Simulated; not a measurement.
# (111) superlattice of 16 and 2 atomic planes of Si and Ge, in-plane a of Si, 18 atoms

Which settings matter for this cell? A base run comes first, then runs with one to three settings changed.

Method: density functional theory, PAW datasets, plane waves.

## 1. Starting point

18 atoms (16 Si, 2 Ge); a = 3.842 Å, b = 3.842 Å, c = 28.475 Å, α = 90.00°, β = 90.00°, γ = 120.00°. All atoms were shaken off their sites by about 0.10 Å along each axis.

Structure file:

```xyz
18
Lattice="2.7164 -2.7164 0.0000 0.0000 2.7164 -2.7164 16.4400 16.4400 16.4400" Properties=species:S:1:pos:R:3 pbc="T T T"
Si    0.1268    2.7798   -2.6001
Si    8.1791    5.4028    2.8265
Si   13.5438    8.2865   10.8439
Si    1.2897    1.3546    1.2233
Si    6.7825    6.7383    6.6092
Si   12.2208   12.1807   12.1436
Si    2.9411    2.6844    0.0236
Si    8.1719    7.9205    5.5749
Si   13.5371   13.5534   10.7633
Si    4.1295    4.0541    1.3272
Si    9.5577    9.4972    6.7612
Si   15.0888   14.7980   12.1040
Si    5.4471    2.6742    2.6623
Si   10.6918    7.9862    8.1660
Si    6.9564    4.1508    3.8533
Si   12.1379    9.5279    9.4718
Ge   16.2600   13.6136   13.6748
Ge   17.9361   15.2307   15.0221
```

## 2. Single point with PBEsol

The input, in.yaml:

```yaml
crystal:
  lattice:
    - [2.716395, -2.716395, 0.000000]
    - [0.000000, 2.716395, -2.716395]
    - [16.440003, 16.440003, 16.440003]
  atoms:
    - { symbol: Si, position: [0.009083, 0.994819, 0.006215] }
    - { symbol: Si, position: [0.997528, 0.972977, 0.332692] }
    - { symbol: Si, position: [0.976433, 0.017489, 0.662494] }
    - { symbol: Si, position: [0.000179, 0.024255, 0.078417] }
    - { symbol: Si, position: [0.026686, 0.037100, 0.408150] }
    - { symbol: Si, position: [0.014388, 0.014019, 0.740978] }
    - { symbol: Si, position: [0.389511, 0.684519, 0.114538] }
    - { symbol: Si, position: [0.349534, 0.606500, 0.439321] }
    - { symbol: Si, position: [0.338375, 0.682749, 0.767512] }
    - { symbol: Si, position: [0.353128, 0.678496, 0.192840] }
    - { symbol: Si, position: [0.350574, 0.678895, 0.523442] }
    - { symbol: Si, position: [0.401943, 0.696844, 0.851395] }
    - { symbol: Si, position: [0.682004, 0.343190, 0.218644] }
    - { symbol: Si, position: [0.641948, 0.287881, 0.544281] }
    - { symbol: Si, position: [0.725066, 0.417281, 0.303336] }
    - { symbol: Si, position: [0.647425, 0.334044, 0.631338] }
    - { symbol: Ge, position: [0.641990, 0.309726, 0.882977] }
    - { symbol: Ge, position: [0.689567, 0.383173, 0.977067] }
kpoints:
  mp_grid: { grid: [4, 4, 1] }
hamiltonian:
  xc: pbesol
scf:
  occupations: { method: fermi_dirac, width: 0.01 }
output:
  forces: true
  eigenvalues: true
  stress: true
  populations: true
```

On the command line:

```
dft run in.yaml --threads 7 --pin off --max-ram 13300MiB --runs-dir r --events-out ev --progress --plain
```

The base run's log is left out here. Its report gave:

```csv
item,value
plane waves,7079
k points,10
bands,64
electrons,92
SCF iterations,8
free energy (eV),-18445.4717
E at zero smearing (eV),-18445.4711
Fermi energy (eV),6.838
largest force (eV/Å),6.399 on atom 15
pressure (GPa),3.89
```

Wall time 3.7 s (7 threads of Arm Neoverse-V2, shared host); peak memory 1.2 GiB.

Some levels are filled in part, so no gap can be read from this run.

Planar mean of the electrostatic potential energy along c, from its mean:

z (Å), v (eV) and a bar:
```
     0.00      -6.32 ###
     0.44      -2.32 ###########
     0.89       3.84 #######################
     1.48       4.45 ########################
     1.93      -1.05 #############
     2.37      -3.69 ########
     2.82      -3.84 ########
     3.41      -2.55 ##########
     3.86       2.77 #####################
     4.30       6.21 ############################
     4.75       4.33 ########################
     5.34      -3.95 ########
     5.78      -7.56 #
     6.23      -5.50 #####
     6.67       0.14 ################
     7.27       6.67 #############################
     7.71       6.27 ############################
     8.16       1.16 ##################
     8.60      -3.99 ########
     9.20      -5.82 ####
     9.64      -2.85 ##########
    10.08       3.10 ######################
    10.53       6.30 ############################
    10.97       3.66 #######################
    11.57      -3.49 #########
    12.01      -5.36 #####
    12.46      -4.12 #######
    12.90       0.08 ################
    13.50       6.63 ############################
    13.94       6.30 ############################
    14.39       0.96 #################
    14.83      -6.07 ####
    15.42      -7.88 
    15.87      -1.54 ############
    16.31       5.21 ##########################
    16.76       7.26 ##############################
    17.35       3.37 ######################
    17.80      -2.51 ###########
    18.24      -5.11 #####
    18.69      -4.77 ######
    19.13      -1.63 ############
    19.72       5.62 ##########################
    20.17       5.86 ###########################
    20.61       0.72 #################
    21.06      -4.99 ######
    21.65      -6.92 ##
    22.10      -2.76 ##########
    22.54       3.71 #######################
    22.99       6.70 #############################
    23.58       3.49 ######################
    24.03      -2.61 ##########
    24.47      -5.69 ####
    24.92      -4.25 #######
    25.51       0.01 ###############
    25.95       5.00 #########################
    26.40       7.43 ##############################
    26.84       6.39 ############################
    27.44      -0.01 ###############
    27.88      -3.89 ########
    28.33      -6.50 ###
```

## 3. Changed settings: k points 2×2×2 shifted

Edit in.yaml of step 2 so:

```diff
@@ -25,3 +25,3 @@
 kpoints:
-  mp_grid: { grid: [4, 4, 1] }
+  mp_grid: { grid: [2, 2, 2], shift: [0.5, 0.5, 0.5] }
 hamiltonian:
@@ -30,2 +30,3 @@
   occupations: { method: fermi_dirac, width: 0.01 }
+  max_iter: 90
 output:
@@ -34,2 +35 @@
   stress: true
-  populations: true
```

On the command line:

```
dft run in.yaml --threads 7 --pin off --max-ram 13300MiB --runs-dir r --events-out ev --progress --plain
```

Only the run's report was kept, not its log:

```csv
item,value
plane waves,7079
k points,4
bands,64
electrons,92
SCF iterations,8
free energy (eV),-18448.6415
E at zero smearing (eV),-18448.6415
Fermi energy (eV),6.704
largest force (eV/Å),6.967 on atom 15
pressure (GPa),2.87
```

It took 1.6 s on 7 threads of Arm Neoverse-V2, shared host; peak memory 0.91 GiB.

Compared with the base run, energy -176.1 meV/atom; forces by 0.271 eV/Å rms; pressure -1.02 GPa.

## 4. Run again with starting moment 8 μB

Edit in.yaml of step 3 so:

```diff
@@ -25,8 +25,11 @@
 kpoints:
-  mp_grid: { grid: [2, 2, 2], shift: [0.5, 0.5, 0.5] }
+  mp_grid: { grid: [4, 4, 1] }
 hamiltonian:
   xc: pbesol
+magnetization:
+  spin_polarized: true
+  initial_magnetization: 8
 scf:
   occupations: { method: fermi_dirac, width: 0.01 }
-  max_iter: 90
+  max_iter: 80
 output:
```

On the command line:

```
dft run in.yaml --threads 7 --pin off --max-ram 13300MiB --runs-dir r --events-out ev --progress --plain
```

From the report of the run (the log itself wasn't saved):

```csv
item,value
plane waves,7079
k points,10
bands,68
electrons,92
SCF iterations,24
free energy (eV),-18445.4717
E at zero smearing (eV),-18445.4711
Fermi energy (eV),6.838
magnetisation (μB),0.000
largest force (eV/Å),6.399 on atom 15
pressure (GPa),3.90
```

Run time: 12 s. Hardware: 7 threads of Arm Neoverse-V2, shared host; peak memory 1.4 GiB.

The starting moments were not kept: the run ended in another spin state than it began in.

Change from the base: energy 0.0 meV/atom; forces by 0.000 eV/Å rms; pressure 0.00 GPa.

## 5. Run again with density cutoff ratio 6

Edit in.yaml of step 4 so:

```diff
@@ -26,10 +26,8 @@
   mp_grid: { grid: [4, 4, 1] }
+basis: { ecutrho_ratio: 6 }
 hamiltonian:
   xc: pbesol
-magnetization:
-  spin_polarized: true
-  initial_magnetization: 8
 scf:
   occupations: { method: fermi_dirac, width: 0.01 }
-  max_iter: 80
+  max_iter: 50
 output:
```

On the command line:

```
dft run in.yaml --threads 7 --pin off --max-ram 13300MiB --runs-dir r --events-out ev --progress --plain
```

The log of this run was not kept. Its report gave:

```csv
item,value
plane waves,7079
k points,10
bands,64
electrons,92
SCF iterations,9
free energy (eV),-18445.4717
E at zero smearing (eV),-18445.4711
Fermi energy (eV),6.838
largest force (eV/Å),6.399 on atom 15
pressure (GPa),3.89
```

It took 3.4 s on 7 threads of Arm Neoverse-V2, shared host; peak memory 1.3 GiB.

Change from the base: energy 0.0 meV/atom; forces by 0.000 eV/Å rms; pressure 0.00 GPa.

## 6. Variant: mixing beta 1.0

Edit in.yaml of step 5 so:

```diff
@@ -26,3 +26,2 @@
   mp_grid: { grid: [4, 4, 1] }
-basis: { ecutrho_ratio: 6 }
 hamiltonian:
@@ -31,3 +30,4 @@
   occupations: { method: fermi_dirac, width: 0.01 }
-  max_iter: 50
+  max_iter: 80
+  mixing: { beta: 1 }
 output:
```

On the command line:

```
dft run in.yaml --threads 7 --pin off --max-ram 13300MiB --runs-dir r --events-out ev --progress --plain
```

The log of this run was not kept. Its report gave:

```csv
item,value
plane waves,7079
k points,10
bands,64
electrons,92
SCF iterations,14
free energy (eV),-18445.4717
E at zero smearing (eV),-18445.4711
Fermi energy (eV),6.838
largest force (eV/Å),6.399 on atom 15
pressure (GPa),3.90
```

Wall time 4 s (7 threads of Arm Neoverse-V2, shared host); peak memory 1.2 GiB.

Against the first run: energy 0.0 meV/atom; forces by 0.000 eV/Å rms; pressure 0.00 GPa.

## 7. Variant: mixer msr1, smearing width 0.2 eV, density threshold 1e-05 eV

Edit in.yaml of step 6 so:

```diff
@@ -29,5 +29,6 @@
 scf:
-  occupations: { method: fermi_dirac, width: 0.01 }
-  max_iter: 80
-  mixing: { beta: 1 }
+  occupations: { method: fermi_dirac, width: 0.2 }
+  max_iter: 100
+  convergence: { dr2_threshold: 1e-05 }
+  mixing: { algorithm: msr1 }
 output:
```

On the command line:

```
dft run in.yaml --threads 7 --pin off --max-ram 13300MiB --runs-dir r --events-out ev --progress --plain
```

The log of this run was not kept. Its report gave:

```csv
item,value
plane waves,7079
k points,10
bands,67
electrons,92
SCF iterations,8
free energy (eV),-18445.6513
E at zero smearing (eV),-18445.4352
Fermi energy (eV),6.768
largest force (eV/Å),6.328 on atom 15
pressure (GPa),3.90
```

Run time: 3.6 s. Hardware: 7 threads of Arm Neoverse-V2, shared host; peak memory 1.2 GiB.

Compared with the base run, energy +2.0 meV/atom; forces by 0.042 eV/Å rms; pressure +0.01 GPa.

## 8. Outcome

| settings | status | cycles | time | energy (meV/atom) | forces (eV/Å rms) | spacing (eV) |
| --- | --- | --- | --- | --- | --- | --- |
| base | converged | 8 | 3.7 s (7 CPU threads) | 0 | 0 | none |
| k points 2×2×2 shifted | converged | 8 | 1.6 s (7 CPU threads) | -176.1 | 0.271 | 0.81 |
| starting moment 8 μB | converged | 24 | 12 s (7 CPU threads) | 0.0 | 0.000 | - |
| density cutoff ratio 6 | converged | 9 | 3.4 s (7 CPU threads) | 0.0 | 0.000 | - |
| mixing beta 1.0 | converged | 14 | 4 s (7 CPU threads) | 0.0 | 0.000 | - |
| mixer msr1, smearing width 0.2 eV, density threshold 1e-05 eV | converged | 8 | 3.6 s (7 CPU threads) | +2.0 | 0.042 | - |

The base run shows no spacing between filled and empty levels on this coarse mesh with displaced atoms and smearing, so occupations can shift between runs, and part of each change may come from that and not from the setting itself.

**Reading.** Among these variants the forces move most with k points 2×2×2 shifted (0.271 eV/Å rms).
